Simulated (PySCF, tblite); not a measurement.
**C₃H₁₀GeO₂Si₂: geometry, infrared bands and NMR shifts**

What infrared bands and NMR shifts should C₃H₁₀GeO₂Si₂ (`C#C[CH2][GeH2][O][SiH2]O[SiH3]`) show?

Programs: tblite 0.8.0 and PySCF 2.14.0, with density-fitted response routines of our own. Each step states its level of theory. These are calculated values for one molecule in the gas phase, unless marked as measured. Atoms are numbered from 0 throughout.

**1. The starting structure**

18 atoms, charge 0, multiplicity 1; geometry from: force field or distance geometry start.

Bonds of the start (Å): C0–C1 1.21, C1–C2 1.49, C2–Ge3 1.95, Ge3–O4 1.80, O4–Si5 1.71, Si5–O6 1.74, O6–Si7 1.70, C0–H8 1.06, C2–H9 1.10, C2–H10 1.12, Ge3–H11 1.56, Ge3–H12 1.51, Si5–H13 1.45, Si5–H14 1.48, Si7–H15 1.47, Si7–H16 1.47, Si7–H17 1.44.

**2. Geometry optimisation with GFN2-xTB**

The job: settings as JSON, then the geometry in Å.

```
{"job": {"kind": "relax", "xc": "GFN2-xTB", "basis": "xTB"}, "charge": 0, "multiplicity": 1}
C     -2.243800     2.120900    -0.390400
C     -2.642900     0.984500    -0.287500
C     -3.089100    -0.424800    -0.131200
Ge    -1.485900    -1.534600    -0.138100
O     -0.257000    -0.525100     0.714300
Si     1.009700    -0.038500    -0.327600
O      2.427100     0.005100     0.676000
Si     3.810600     0.420300    -0.226900
H     -1.900000     3.120900    -0.474300
H     -3.676100    -0.711400    -1.011700
H     -3.649100    -0.552700     0.826400
H     -1.803600    -2.749400     0.794900
H     -1.034700    -1.940800    -1.523600
H      1.260700    -0.968500    -1.415500
H      0.773500     1.292200    -0.933700
H      4.958800     0.397200     0.697300
H      3.933600    -0.598800    -1.281200
H      3.599700     1.710000    -0.843500
```

Command:

```console
OMP_NUM_THREADS=1 python probes_run.py task.json out
```

One launch serves the whole session: the jobs run in the order shown.

Standard output:

```text
step      E/eV     max force
  0    -683.38056    2.840
  1    -683.72857    1.706
  2    -683.72555    5.531
  3    -683.91052    1.762
  4    -683.94840    0.604
  5    -683.98115    0.472
  6    -684.02268    0.561
  7    -684.04198    0.584
  8    -684.08836    0.379
  9    -684.10712    0.355
 10    -684.12237    0.283
 11    -684.13269    0.281
 12    -684.14433    0.250
 13    -684.15639    0.336
 14    -684.16851    0.353
 15    -684.18158    0.268
 16    -684.19666    0.273
 17    -684.20989    0.227
 18    -684.22010    0.225
 19    -684.22946    0.225
 20    -684.23847    0.249
 21    -684.24841    0.253
 22    -684.25969    0.276
 23    -684.27110    0.251
 24    -684.28214    0.237
 25    -684.29227    0.230
 26    -684.30011    0.166
 27    -684.30617    0.153
 28    -684.31203    0.175
 29    -684.31790    0.183
 30    -684.32258    0.169
 31    -684.32554    0.190
 32    -684.32770    0.110
 33    -684.32995    0.115
 34    -684.33284    0.117
 35    -684.33562    0.124
 36    -684.33834    0.115
 37    -684.34072    0.093
 38    -684.34246    0.083
 39    -684.34398    0.093
 40    -684.34595    0.128
 41    -684.34873    0.175
 42    -684.35195    0.174
 43    -684.35460    0.121
 44    -684.35640    0.113
 45    -684.35789    0.110
 46    -684.35951    0.141
 47    -684.36132    0.127
 48    -684.36260    0.078
 49    -684.36358    0.078
 50    -684.36484    0.082
 51    -684.36658    0.133
 52    -684.36856    0.137
 53    -684.37007    0.078
 54    -684.37096    0.056
 55    -684.37161    0.072
 56    -684.37234    0.113
 57    -684.37318    0.109
 58    -684.37408    0.055
 59    -684.37458    0.044
 60    -684.37493    0.042
 61    -684.37530    0.058
 62    -684.37583    0.057
 63    -684.37654    0.061
 64    -684.37729    0.058
 65    -684.37782    0.045
 66    -684.37812    0.052
 67    -684.37832    0.047
 68    -684.37852    0.033
 69    -684.37869    0.027
 70    -684.37883    0.030
 71    -684.37896    0.027
 72    -684.37911    0.026
 73    -684.37927    0.030
 74    -684.37943    0.034
 75    -684.37959    0.037
 76    -684.37983    0.039
 77    -684.38026    0.051
 78    -684.38095    0.069
 79    -684.38182    0.070
 80    -684.38261    0.065
 81    -684.38317    0.062
 82    -684.38362    0.055
 83    -684.38417    0.053
 84    -684.38483    0.060
 85    -684.38540    0.058
 86    -684.38567    0.062
 87    -684.38612    0.060
 88    -684.38643    0.048
 89    -684.38721    0.048
 90    -684.38782    0.070
 91    -684.38873    0.081
 92    -684.38949    0.067
 93    -684.39021    0.058
 94    -684.39074    0.047
 95    -684.39087    0.094
 96    -684.39190    0.051
 97    -684.39247    0.052
 98    -684.39336    0.069
 99    -684.39414    0.093
100    -684.39471    0.076
101    -684.39601    0.178
102    -684.39742    0.076
103    -684.39812    0.058
104    -684.39986    0.126
105    -684.40150    0.212
106    -684.40421    0.223
107    -684.40701    0.165
108    -684.40930    0.159
109    -684.40969    0.323
110    -684.41437    0.119
111    -684.41702    0.100
112    -684.42227    0.313
113    -684.42711    0.190
114    -684.43182    0.154
115    -684.43130    0.384
116    -684.43828    0.116
117    -684.44042    0.343
118    -684.44230    0.468
119    -684.44542    0.106
120    -684.44717    0.105
121    -684.45153    0.208
122    -684.45340    0.151
123    -684.45573    0.097
124    -684.45674    0.165
125    -684.45712    0.171
126    -684.45788    0.076
127    -684.45854    0.121
128    -684.45938    0.104
129    -684.46031    0.082
130    -684.46134    0.068
131    -684.46199    0.091
132    -684.46240    0.047
133    -684.46273    0.060
134    -684.46309    0.068
135    -684.46341    0.047
136    -684.46393    0.085
137    -684.46432    0.104
138    -684.46485    0.090
139    -684.46523    0.087
140    -684.46547    0.032
141    -684.46566    0.035
142    -684.46587    0.034
143    -684.46603    0.039
144    -684.46611    0.027
145    -684.46626    0.026
146    -684.46647    0.027
147    -684.46668    0.026
148    -684.46683    0.040
149    -684.46667    0.090
150    -684.46694    0.020
151    -684.46697    0.016
152    -684.46709    0.031
153    -684.46715    0.017
154    -684.46726    0.032
155    -684.46733    0.039
156    -684.46744    0.042
157    -684.46754    0.031
158    -684.46764    0.024
159    -684.46773    0.029
160    -684.46783    0.029
161    -684.46797    0.025
162    -684.46813    0.029
163    -684.46830    0.039
164    -684.46844    0.039
165    -684.46860    0.034
166    -684.46884    0.036
167    -684.46904    0.057
168    -684.46938    0.050
169    -684.46974    0.061
170    -684.47006    0.062
171    -684.47022    0.108
172    -684.47089    0.069
173    -684.47139    0.058
174    -684.47205    0.068
175    -684.47274    0.062
176    -684.47369    0.086
177    -684.46828    0.280
178    -684.47510    0.109
179    -684.47602    0.091
180    -684.47739    0.341
181    -684.47969    0.075
182    -684.48190    0.085
183    -684.48520    0.204
184    -684.48933    0.115
185    -684.49341    0.192
186    -684.49501    0.193
187    -684.49915    0.146
188    -684.50209    0.146
189    -684.50699    0.235
190    -684.51079    0.284
191    -684.51602    0.231
192    -684.52037    0.159
193    -684.52410    0.132
194    -684.52403    0.270
195    -684.52713    0.186
196    -684.52847    0.086
197    -684.52987    0.065
198    -684.53102    0.096
199    -684.53155    0.086
200    -684.53261    0.086
201    -684.53418    0.112
202    -684.53557    0.111
203    -684.53677    0.080
204    -684.53783    0.114
205    -684.53879    0.102
206    -684.53971    0.086
207    -684.54058    0.077
208    -684.54127    0.065
209    -684.54174    0.044
210    -684.54208    0.042
211    -684.54235    0.042
212    -684.54259    0.036
213    -684.54279    0.022
214    -684.54292    0.023
215    -684.54302    0.024
216    -684.54313    0.021
217    -684.54326    0.026
218    -684.54341    0.030
219    -684.54354    0.027
220    -684.54365    0.023
221    -684.54377    0.028
222    -684.54392    0.033
223    -684.54413    0.036
224    -684.54438    0.036
225    -684.54471    0.043
226    -684.54511    0.042
227    -684.54552    0.044
228    -684.54585    0.042
229    -684.54609    0.045
230    -684.54636    0.039
231    -684.54668    0.037
232    -684.54708    0.034
233    -684.54750    0.051
234    -684.54791    0.066
235    -684.54828    0.061
236    -684.54864    0.051
237    -684.54897    0.043
238    -684.54927    0.040
239    -684.54956    0.055
240    -684.54997    0.055
241    -684.55063    0.052
242    -684.55136    0.053
243    -684.55185    0.051
244    -684.55221    0.044
245    -684.55254    0.060
246    -684.55296    0.054
247    -684.55352    0.045
248    -684.55383    0.046
249    -684.55402    0.040
250    -684.55416    0.029
251    -684.55433    0.030
252    -684.55449    0.033
253    -684.55460    0.035
254    -684.55466    0.021
255    -684.55469    0.017
256    -684.55472    0.011
257    -684.55474    0.012
258    -684.55475    0.011
259    -684.55476    0.005
```

The steps of the relaxation: (not every step is listed) (the energy doesn't fall at every step)

```
step  energy from step 0 (eV)  largest force (eV/Å)
   0                   0.0000                2.8397
   1                  -0.3480                1.7059
   2                  -0.3450                5.5312
   3                  -0.5300                1.7617
   4                  -0.5678                0.6038
   5                  -0.6006                0.4721
   6                  -0.6421                0.5605
   7                  -0.6614                0.5840
   8                  -0.7078                0.3785
  32                  -0.9471                0.1097
  56                  -0.9918                0.1130
  80                  -1.0021                0.0651
 104                  -1.0193                0.1257
 128                  -1.0788                0.1042
 152                  -1.0865                0.0308
 176                  -1.0931                0.0861
 200                  -1.1521                0.0861
 224                  -1.1638                0.0365
 248                  -1.1733                0.0457
 254                  -1.1741                0.0212
 255                  -1.1741                0.0170
 256                  -1.1742                0.0114
 257                  -1.1742                0.0117
 258                  -1.1742                0.0114
 259                  -1.1742                0.0054
```

Close pairs (by a distance rule), those that changed most:

```
   bond  before (Å)  after (Å)  change (Å)
 Si5–O6       1.737      1.622      -0.115
 O4–Si5       1.711      1.617      -0.094
 O6–Si7       1.703      1.615      -0.088
 Ge3–O4       1.804      1.746      -0.058
Ge3–H11       1.564      1.517      -0.047
 C2–Ge3       1.950      1.996      +0.046
  C1–C2       1.486      1.442      -0.044
Si5–H14       1.481      1.457      -0.024
```

The next job starts from the end point, and lists it.

**3. Harmonic vibrations with GFN2-xTB**

The job: settings as JSON, then the geometry in Å.

```
{"job": {"kind": "ir", "xc": "GFN2-xTB", "basis": "xTB"}, "charge": 0, "multiplicity": 1}
C     -3.326285     1.537175    -0.717737
C     -2.588836     0.868713    -0.051621
C     -1.697125     0.044361     0.726220
Ge    -0.905161    -1.403327    -0.396759
O      0.053012    -0.679729    -1.664399
Si     1.170169     0.464284    -1.904795
O      2.250689     0.513333    -0.695652
Si     2.788032    -0.139544     0.680649
H     -3.976349     2.139490    -1.278957
H     -2.239734    -0.392653     1.567415
H     -0.882976     0.657212     1.122804
H      0.025335    -2.317545     0.378207
H     -1.898895    -2.201162    -1.204047
H      1.869963     0.034537    -3.104328
H      0.548857     1.782235    -1.902742
H      1.706476    -0.107380     1.677720
H      3.195529    -1.525167     0.442895
H      3.898539     0.731485     1.048710
```

Standard output:

```text
mode    cm-1     km/mol
  1      20.4      0.05
  2      32.5      0.40
  3      47.2      0.15
  4      55.9      0.41
  5      75.3      0.49
  6      89.9      3.34
  7     109.1      1.87
  8     119.0      3.75
  9     182.8     11.20
 10     284.8      0.25
 11     293.5     20.49
 12     330.7      5.45
 13     410.2     39.36
 14     431.4     49.95
 15     549.7     30.55
 16     570.7     38.04
 17     576.7     32.19
 18     605.1    105.59
 19     609.3     17.40
 20     614.1     28.68
 21     628.5     85.44
 22     634.5      3.58
 23     656.4    135.66
 24     674.0    135.00
 25     744.6    290.79
 26     759.2    190.45
 27     770.6    453.72
 28     780.2     96.09
 29     789.9    240.21
 30     791.4    327.89
 31     828.6    221.75
 32     956.5    416.05
 33     998.1     16.26
 34    1083.9    469.48
 35    1091.7     16.54
 36    1157.6     41.41
 37    1398.3      3.46
 38    1851.6    338.07
 39    1946.8    519.50
 40    2169.2    350.32
 41    2245.2    234.40
 42    2282.0     22.25
 43    2293.9    294.57
 44    2297.6    321.99
 45    2330.8    230.44
 46    2928.9     26.53
 47    2946.3     19.17
 48    3396.0      8.28
```

The strongest bands and the atoms that carry them (share of the mass-weighted mode):

```
cm⁻¹  km/mol                         atoms
 771   453.7  H14 37 %, H13 28 %, Si5 12 %
 791   327.9            H15 44 %, H16 32 %
 956   416.1             O4 67 %, Si5 24 %
1084   469.5             O6 77 %, Si7 10 %
1852   338.1            H11 86 %, H12 13 %
1947   519.5            H12 86 %, H11 13 %
2169   350.3                      H15 94 %
2298   322.0            H17 80 %, H14 15 %
```

**4. Shielding tensors: PBE0/pcSseg-1**

Settings changed since step 3:

```diff
@@ -1,2 +1,2 @@
-{"job": {"kind": "ir", "xc": "GFN2-xTB", "basis": "xTB"}, "charge": 0, "multiplicity": 1}
+{"job": {"kind": "nmr", "xc": "PBE0", "basis": "pcSseg-1"}, "charge": 0, "multiplicity": 1}
 C     -3.326285     1.537175    -0.717737
```

With the program's defaults for keys left out, this is: GIAO PBE0/pcSseg-1 NMR shielding, non-relativistic, gas phase.

Standard output:

```text
coarse grid: 70864 points
cycle   1  E = -2925.4825510305  dE =  3.091e-01  |g| = 1.394e+00  |ddm| = 4.184e+00
cycle   2  E = -2925.0620322447  dE =  4.205e-01  |g| = 2.016e+00  |ddm| = 2.390e+00
cycle   3  E = -2925.7294831761  dE = -6.675e-01  |g| = 2.726e-01  |ddm| = 1.737e+00
cycle   4  E = -2925.7416603113  dE = -1.218e-02  |g| = 1.000e-01  |ddm| = 2.537e-01
cycle   5  E = -2925.7428285825  dE = -1.168e-03  |g| = 4.438e-02  |ddm| = 8.662e-02
cycle   6  E = -2925.7432497769  dE = -4.212e-04  |g| = 1.060e-02  |ddm| = 3.547e-02
cycle   7  E = -2925.7432723471  dE = -2.257e-05  |g| = 3.826e-03  |ddm| = 9.788e-03
cycle   8  E = -2925.7432751624  dE = -2.815e-06  |g| = 1.185e-03  |ddm| = 3.229e-03
final grid: 146656 points
cycle   9  E = -2925.7432996516  dE =  2.812e-07  |g| = 1.842e-03  |ddm| = 3.132e-03
cycle  10  E = -2925.7432982137  dE =  1.438e-06  |g| = 3.255e-03  |ddm| = 3.233e-03
cycle  11  E = -2925.7433002384  dE = -2.025e-06  |g| = 3.548e-04  |ddm| = 2.157e-03
cycle  12  E = -2925.7433002659  dE = -2.755e-08  |g| = 5.704e-05  |ddm| = 2.581e-04
cycle  13  E = -2925.7433002666  dE = -6.639e-10  |g| = 1.401e-05  |ddm| = 5.208e-05
converged SCF energy = -2925.7433002666

GIAO shielding tensors (ppm)
atom      isotropic    diamagn.    paramagn.     s11        s22        s33       span
  0 C      110.966     257.419    -146.453     35.600     42.060    255.238    219.637
  1 C      103.143     260.842    -157.700      3.309     11.286    294.832    291.523
  2 C      177.814     251.947     -74.133    167.966    177.952    187.524     19.558
  3 Ge    1352.595    2756.904   -1404.309   1246.722   1329.665   1481.397    234.674
  4 O      288.231     404.624    -116.393    227.222    290.976    346.496    119.274
  5 Si     388.574     881.444    -492.869    381.035    386.879    397.809     16.774
  6 O      290.088     402.517    -112.429    234.438    274.169    361.657    127.219
  7 Si     393.851     880.091    -486.240    358.325    363.648    459.582    101.257
  8 H       30.250      34.204      -3.954     24.792     25.012     40.947     16.155
  9 H       29.748      27.449       2.300     23.864     28.256     37.125     13.261
 10 H       29.263      32.930      -3.666     24.565     28.089     35.137     10.572
 11 H       26.079      30.688      -4.608     19.506     21.947     36.785     17.279
 12 H       26.299      28.604      -2.305     19.746     21.493     37.659     17.913
 13 H       26.761      28.854      -2.093     22.634     24.463     33.186     10.553
 14 H       26.618      31.748      -5.130     22.815     25.222     31.818      9.003
 15 H       26.567      32.256      -5.689     22.549     27.424     29.729      7.179
 16 H       26.494      29.685      -3.191     23.534     24.669     31.280      7.746
 17 H       26.564      28.572      -2.008     22.938     24.527     32.227      9.289
```

Wall time 2 min (1 thread of Arm Neoverse N1, shared host); peak memory 1 GiB.

The references, computed at this level on geometries of the same kind, shield at (ppm): ¹H TMS 31.72, ¹³C TMS 186.9, ²⁹Si TMS 349.2, ¹⁷O H2O 336.1, ⁷³Ge GeMe4 1331. Their shielding less the atom's gives the shift. The references are single molecules in the gas phase, so shifts against H2O, NH3, PH3, H3PO4 or CFCl3 are not on the usual liquid scales and can be off by tens of ppm. Atoms listed in one row are averaged.

```
        atoms                                     environment  σ (ppm)  δ (ppm)
           C1                                   alkyne carbon    103.1     83.8
           C0                          terminal alkyne carbon    111.0     76.0
           C2                propargylic sp3 CH2 bonded to Ge    177.8      9.1
     H11, H12          hydrogen on a germanium bonded to C, O    26.19     5.53
H15, H16, H17               hydrogen on a silicon bonded to O    26.54     5.18
     H13, H14             hydrogen on a silicon bonded to 2 O    26.69     5.03
      H9, H10  hydrogen on a propargylic sp3 CH2 bonded to Ge    29.51     2.21
           H8            hydrogen on a terminal alkyne carbon    30.25     1.47
          Ge3                   germanium bonded to C, O, 2 H     1353      -22
           O4                         oxygen bonded to Ge, Si    288.2     47.8
           O6                           oxygen bonded to 2 Si    290.1     46.0
          Si5                      silicon bonded to 2 O, 2 H    388.6    -39.4
          Si7                        silicon bonded to O, 3 H    393.9    -44.7
```

Charges from the same density, by scheme (e):

```
atoms  Mulliken    IAO  Hirshfeld  ESP fit
   C0     -0.37  -0.26      -0.12    -0.55
   C1      0.18  -0.03      -0.05     0.21
   C2     -0.44  -0.53      -0.13    -0.56
  Ge3      0.71   0.89       0.44     0.64
   O4     -0.83  -0.86      -0.33    -0.50
  Si5      1.05   1.21       0.44     0.72
   O6     -0.74  -0.89      -0.31    -0.47
  Si7      0.72   0.88       0.39     0.61
```

Mayer bond orders: C0–C1 2.53, C1–C2 1.06, C2–Ge3 0.89, Ge3–O4 0.75, O4–Si5 0.99, Si5–O6 0.92, O6–Si7 0.93.

The fields below are evaluated on a grid from the run's orbitals.

Frontier orbitals at PBE0/pcSseg-1, with the share of their density that lies nearest to each atom:

```
orbital  energy (eV)                                           lies on
   HOMO        -7.51                         C0 37 %; C1 25 %; C2 10 %
   LUMO         0.09  H15, H16, H17 about 12 % each; Si7 11 %; O6 10 %
```

ELF in a plane through or near 7 of the atoms.

Values, 10 rows by 14 columns:
```
0.00 0.00 0.00 0.00 0.00 0.00 0.00 0.00 0.00 0.00 0.00 0.00 0.00 0.00
0.00 0.00 0.00 0.00 0.00 0.00 0.01 0.04 0.00 0.00 0.00 0.00 0.00 0.00
0.00 0.00 0.00 0.00 0.00 0.05 0.82 1.00 0.28 0.00 0.00 0.00 0.00 0.00
0.00 0.00 0.00 0.01 0.52 0.41 0.77 1.00 0.04 0.21 0.37 0.96 0.50 0.00
0.00 0.00 0.04 0.07 0.76 0.61 0.25 0.02 0.03 0.75 0.25 0.90 0.32 0.00
0.00 0.00 0.14 0.59 0.74 0.36 0.01 0.11 0.39 0.44 0.83 0.64 0.08 0.00
0.00 0.00 0.02 0.23 0.29 1.00 0.21 0.45 0.56 0.66 0.16 0.15 0.00 0.00
0.00 0.00 0.00 0.01 0.13 0.92 0.07 0.01 0.71 0.99 0.08 0.00 0.00 0.00
0.00 0.00 0.00 0.00 0.00 0.00 0.00 0.00 0.02 0.06 0.00 0.00 0.00 0.00
0.00 0.00 0.00 0.00 0.00 0.00 0.00 0.00 0.00 0.00 0.00 0.00 0.00 0.00
```
The map spans 13.8 Å across and 10.6 Å up, centred on the molecule. Atoms in the plane (x, y in Å): C0 (3.5, 0.6), C1 (2.7, -0.1), C2 (1.6, -1.1), O6 (-2.1, 0.9), Si7 (-2.8, -0.5), H9 (2.0, -2.1), H14 (-0.1, 2.3).

On the surface of density 0.002 e/bohr³ the electrostatic potential runs from -1.01 V near O4 to 1.48 V near H9.

**5. Summary of results**

```
                                                              quantity                             value
                             strongest single infrared mode (GFN2-xTB)             1947 cm⁻¹, 520 km/mol
                                          zero-point energy (GFN2-xTB)                     67.8 kcal/mol
                                ¹³C shifts against TMS (PBE0/pcSseg-1)               83.8, 76.0, 9.1 ppm
¹H shifts against TMS (PBE0/pcSseg-1, means over atoms taken as alike)  5.53, 5.18, 5.03, 2.21, 1.47 ppm
                             ⁷³Ge shifts against GeMe4 (PBE0/pcSseg-1)                           -22 ppm
                                ¹⁷O shifts against H2O (PBE0/pcSseg-1)                    47.8, 46.0 ppm
                               ²⁹Si shifts against TMS (PBE0/pcSseg-1)                  -39.4, -44.7 ppm
                                 surface potential, least and greatest                -1.01 V and 1.48 V
```

What this shows: The optimisation took 259 steps and gained 1.174 eV; among the close pairs (by a distance rule), Si5–O6 changed most, from 1.737 to 1.622 Å. All 48 modes are real, so the xTB geometry is a minimum. The strongest single mode, at 1947 cm⁻¹, moves mainly H12. Unscaled tight-binding wavenumbers are off by several per cent, some by more. Its intensities can rank the bands wrongly. At PBE0/pcSseg-1: The largest span, 292 ppm, is at C1, where the paramagnetic term is -158 ppm. Spin-orbit coupling is left out, which matters for shieldings and couplings at and beside the heavy atoms.
